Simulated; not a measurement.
**C2HClF4 (1,1,1,2-tetrafluorochloroethane): a chain of runs**

We compute a series of 14 runs (HF/STO-3G, UHF/STO-3G, HF/3-21G, UHF/3-21G, HF/6-31G*, B3LYP/6-31G*, PBE/def2-SVP) of C2HClF4. 

The calculation is run with an electronic-structure code.

### 1 The structure to begin with

C2HClF4: 8 atoms, total charge 0, spin state singlet. As SMILES, `FC(Cl)C(F)(F)F`. The shape is that of a PBE0-D4/def2-TZVP optimisation. The run starts from this shape.

Bond lengths: F1–C2 1.349 Å, C2–Cl3 1.755 Å, C2–C4 1.533 Å, C4–F5 1.330 Å, C4–F6 1.325 Å, C4–F7 1.333 Å, C2–H8 1.091 Å. Some angles: F1–C2–Cl3 110.5°, F1–C2–C4 108.4°, Cl3–C2–C4 110.8°, C2–C4–F5 110.2°, C2–C4–F6 112.1°, C2–C4–F7 108.9°, F5–C4–F6 109.0°, F5–C4–F7 108.2°, F6–C4–F7 108.4°, F1–C2–H8 109.6°.

### 2 A geometry optimisation at HF/STO-3G (run 1)

Input file run.yaml:

```yaml
crystal:
  periodic: [false, false, false]
  atoms:
    - symbol: F
      position_ang: [-1.009760, -0.997300, 1.034070]
    - symbol: C
      position_ang: [-0.026700, -0.752310, 0.143750]
    - symbol: Cl
      position_ang: [1.532940, -1.198140, 0.813200]
    - symbol: C
      position_ang: [-0.058240, 0.737850, -0.214790]
    - symbol: F
      position_ang: [0.860470, 1.007860, -1.137810]
    - symbol: F
      position_ang: [0.152480, 1.509050, 0.841250]
    - symbol: F
      position_ang: [-1.256040, 1.034230, -0.720280]
    - symbol: H
      position_ang: [-0.195140, -1.341240, -0.759390]
basis:
  gaussian:
    orbitals: STO-3G
output: {orbitals: {seedname: orbitals}}
relax:
  f_tol: 0.002
hamiltonian:
  xc: hf
```

Started as:

```bash
$ dft run run.yaml --threads 1 --pin off --max-ram 3480MiB --events-out events.jsonl --progress --plain --runs-dir runs
```

The program printed:

```text
Warning: RAYON_NUM_THREADS=1 ignored (pool sized by the plan → 1); use --threads N
The last accepted step is kept in runs//last_step.txt (removed where the run ends without a failure and the disk answers)
[... 55 lines left out ...]
Total energy: -25092.46322002 eV, -922.1310150535 hartree
[... 8 lines left out ...]
Dipole moment:    -0.259119    -0.064555    -0.257653 e Å
```

Run time: 7.8 s. Hardware: 1 thread of Arm Neoverse V2, shared host; peak memory 0.11 GiB.

Steps, from the record of the run:

```
step  energy from the first frame kept (eV)  largest force (eV/Å)
   1                                 0.0000                3.1228
   2                                -0.3475                0.7962
   3                                -0.3678                0.2129
   4                                -0.3685                0.0486
   5                                -0.3687                0.0131
   6                                -0.3687                0.0071
   7                                -0.3687                0.0027
```

After the run. Bond lengths: F1–C2 1.368 Å, C2–Cl3 1.825 Å, C2–C4 1.599 Å, C4–F5 1.369 Å, C4–F6 1.368 Å, C4–F7 1.372 Å, C2–H8 1.103 Å. Some angles: F1–C2–Cl3 110.3°, F1–C2–C4 110.5°, Cl3–C2–C4 108.7°, C2–C4–F5 110.2°, C2–C4–F6 111.1°, C2–C4–F7 109.0°, F5–C4–F6 109.0°, F5–C4–F7 108.7°, F6–C4–F7 108.7°, F1–C2–H8 111.1°.

### 3 Vibrational wavenumbers at HF/STO-3G (run 2)

Input file run.yaml:

```yaml
basis:
  gaussian: {orbitals: STO-3G}
crystal:
  periodic: [false, false, false]
  atoms:
    - {symbol: F, position_ang: [-1.037679, -1.059667, 1.064687]}
    - {symbol: C, position_ang: [-0.057259, -0.784690, 0.151090]}
    - {symbol: Cl, position_ang: [1.580916, -1.209386, 0.832913]}
    - {symbol: C, position_ang: [-0.065571, 0.768223, -0.230878]}
    - {symbol: F, position_ang: [0.891608, 1.027152, -1.174604]}
    - {symbol: F, position_ang: [0.169806, 1.547061, 0.869366]}
    - {symbol: F, position_ang: [-1.293425, 1.095417, -0.747646]}
    - {symbol: H, position_ang: [-0.188387, -1.384110, -0.764927]}
hamiltonian: {xc: hf}
phonons: {temperatures: {t_min: 298.15, t_max: 298.15, t_step: 1}}
```

Started as:

```bash
$ dft run run.yaml --threads 1 --pin off --max-ram 3480MiB --events-out events.jsonl --progress --plain --runs-dir runs
```

The program printed:

```text
Warning: RAYON_NUM_THREADS=1 ignored (pool sized by the plan → 1); use --threads N
[... 260 lines left out ...]
Total energy: -25092.46320596 eV, -922.1310145367 hartree
[... 8 lines left out ...]
Dipole moment:    -0.259118    -0.064556    -0.257652 e Å
Vibrations: 38.40 162.17 221.27 309.39 380.28 456.83 514.92 564.01 693.92 892.57 1000.31 1328.09 1352.88 1444.00 1511.08 1537.30 1612.11 3596.00 cm⁻¹, zero-point energy 1.092025 eV
```

Wall time 34 s (1 thread of Arm Neoverse V2, shared host); peak memory 0.095 GiB.

Runs 3 to 9 aren't shown in full; the table further down has their settings and results.

### 4 Vibrational wavenumbers at HF/6-31G(d) (Cartesian functions) (run 10)

Input file job.yaml:

```yaml
crystal:
  periodic: [false, false, false]
  atoms:
    - {symbol: F, position_ang: [-0.996140, -0.971894, 1.024975]}
    - {symbol: C, position_ang: [-0.022110, -0.745284, 0.135254]}
    - {symbol: Cl, position_ang: [1.529921, -1.212195, 0.816409]}
    - {symbol: C, position_ang: [-0.059652, 0.734764, -0.216333]}
    - {symbol: F, position_ang: [0.847942, 1.012584, -1.127243]}
    - {symbol: F, position_ang: [0.143084, 1.493919, 0.832076]}
    - {symbol: F, position_ang: [-1.245764, 1.018746, -0.714664]}
    - {symbol: H, position_ang: [-0.197272, -1.330640, -0.750475]}
basis:
  gaussian:
    orbitals: "6-31G*"
total_charge: 0
hamiltonian:
  xc: hf
phonons:
  temperatures: {t_min: 298.15, t_max: 298.15, t_step: 1}
```

Started as:

```bash
$ dft run job.yaml --threads 1 --pin off --max-ram 3480MiB --events-out events.jsonl --progress --plain --runs-dir runs
```

The program printed:

```text
Warning: RAYON_NUM_THREADS=1 ignored (pool sized by the plan → 1); use --threads N
[... 262 lines left out ...]
Total energy: -25403.24585322 eV, -933.5520661672 hartree
[... 8 lines left out ...]
Dipole moment:    -0.013868    -0.200706    -0.255781 e Å
Vibrations: 81.03 201.60 255.75 348.80 412.71 488.10 573.56 625.07 760.42 898.09 980.50 1257.55 1330.13 1403.07 1468.49 1476.27 1573.59 3362.68 cm⁻¹, zero-point energy 1.084701 eV
```

It took 97 s on 1 thread of Arm Neoverse V2, shared host; peak memory 0.23 GiB.

Runs 11 to 13 aren't shown in full; the table further down has their settings and results.

### 5 The harmonic vibrations at PBE/def2-SVP (run 14)

Input file molecule.yaml:

```yaml
crystal:
  periodic: [false, false, false]
  atoms:
    - {symbol: F, position_ang: [-1.022050, -1.002820, 1.045199]}
    - {symbol: C, position_ang: [-0.032429, -0.755923, 0.148593]}
    - {symbol: Cl, position_ang: [1.557454, -1.210338, 0.817958]}
    - {symbol: C, position_ang: [-0.060060, 0.744518, -0.216147]}
    - {symbol: F, position_ang: [0.872998, 1.013452, -1.147499]}
    - {symbol: F, position_ang: [0.152373, 1.523347, 0.853527]}
    - {symbol: F, position_ang: [-1.271446, 1.043498, -0.730474]}
    - {symbol: H, position_ang: [-0.196831, -1.355733, -0.771157]}
basis:
  gaussian: {orbitals: def2-SVP}
total_charge: 0
hamiltonian: {xc: pbe}
phonons: {temperatures: {t_min: 298.15, t_max: 298.15, t_step: 1}}
```

Started as:

```bash
$ dft run molecule.yaml --threads 1 --pin off --max-ram 3480MiB --events-out events.jsonl --progress --plain --runs-dir runs
```

The program printed:

```text
Warning: RAYON_NUM_THREADS=1 ignored (pool sized by the plan → 1); use --threads N
[... 21 lines left out ...]
1161 factors; their error is unknown
[... 30 lines left out ...]
1161 factors; their error is unknown
[... 31 lines left out ...]
1161 factors; their error is unknown
[... 30 lines left out ...]
1161 factors; their error is unknown
[... 30 lines left out ...]
1161 factors; their error is unknown
[... 30 lines left out ...]
1161 factors; their error is unknown
[... 30 lines left out ...]
1161 factors; their error is unknown
[... 25 lines left out ...]
1161 factors; their error is unknown
[... 5 lines left out ...]
1161 factors; their error is unknown
[... 4 lines left out ...]
1161 factors; their error is unknown
[... 4 lines left out ...]
1161 factors; their error is unknown
[... 4 lines left out ...]
1161 factors; their error is unknown
[... 4 lines left out ...]
1161 factors; their error is unknown
[... 12 lines left out ...]
Dipole moment:    -0.013193    -0.179439    -0.191200 e Å
Vibrations: 63.75 177.82 227.10 309.99 362.67 436.96 513.33 556.99 679.05 789.84 857.06 1108.28 1136.59 1196.05 1250.34 1268.68 1345.47 3026.75 cm⁻¹, zero-point energy 0.948895 eV
```

Wall time 99 s (1 thread of Arm Neoverse V2, shared host); peak memory 0.14 GiB.

### 6 The series

```
run                               level         task  walk f tol  partner  energy (Eh)  dipole moment (D)  wall time
  1                           HF/STO-3G     optimise       0.002     base  -922.131015               1.78      7.8 s
  2                           HF/STO-3G  frequencies           –     base  -922.131015               1.78       34 s
  3                          UHF/STO-3G       energy           –   cation  -921.764011                  –      2.3 s
  4                          UHF/STO-3G     optimise           –   cation  -921.788772                  –       30 s
  5                            HF/3-21G     optimise       0.002     base  -928.791381               1.99      8.7 s
  6                            HF/3-21G  frequencies           –     base  -928.791380               1.99       36 s
  7                           UHF/3-21G       energy           –   cation  -928.357720                  –      3.9 s
  8                           UHF/3-21G     optimise           –   cation  -928.380790                  –       54 s
  9     HF/6-31G* (Cartesian functions)     optimise       0.002     base  -933.552066               1.56       21 s
 10     HF/6-31G* (Cartesian functions)  frequencies           –     base  -933.552066               1.56       97 s
 11  B3LYP/6-31G* (Cartesian functions)     optimise       0.002     base  -936.362188               1.34       43 s
 12  B3LYP/6-31G* (Cartesian functions)  frequencies           –     base  -936.362188               1.34    2.9 min
 13                        PBE/def2-SVP     optimise       0.002     base  -935.224285               1.26       23 s
 14                        PBE/def2-SVP  frequencies           –     base  -935.224285               1.26       99 s
```

### 7 Results

| quantity | value |
| --- | --- |
| run 14, PBE/def2-SVP: total energy | -935.22429 Eh |
| run 14, PBE/def2-SVP: dipole moment | 1.26 D |
| run 14, PBE/def2-SVP: largest force on an atom | 0.001 eV/Å |
| run 14, PBE/def2-SVP: lowest harmonic wavenumber | 64 cm⁻¹ |
| run 14, PBE/def2-SVP: highest harmonic wavenumber | 3027 cm⁻¹ |
| run 14, PBE/def2-SVP: zero-point energy | 91.6 kJ/mol |
| vertical ionisation energy (to the doublet cation), HF/STO-3G | 9.987 eV |
| vertical ionisation energy (to the doublet cation), HF/3-21G | 11.801 eV |
| adiabatic ionisation energy (to the doublet cation, no zero-point term), HF/STO-3G | 9.313 eV |
| adiabatic ionisation energy (to the doublet cation, no zero-point term), HF/3-21G | 11.173 eV |

At HF/STO-3G: the vertical ionisation energy comes to 9.99 eV (964 kJ/mol). In a minimal basis such a difference can be off by several eV, whatever the method. At HF/3-21G: removing an electron at fixed nuclei costs 11.80 eV (272 kcal/mol). At HF/STO-3G: the adiabatic ionisation energy (to the doublet cation, no zero-point term) is 9.31 eV (215 kcal/mol). At HF/3-21G: the adiabatic ionisation energy (to the doublet cation, no zero-point term) is 11.17 eV (258 kcal/mol). The second species lost a bond as it relaxed, so this leads to another structure. Totals of different functionals can't be ranked against each other. In runs 1, 2, 3, 4 the basis is minimal, so the values are rough. All runs together took 11 min, the longest 2.9 min.
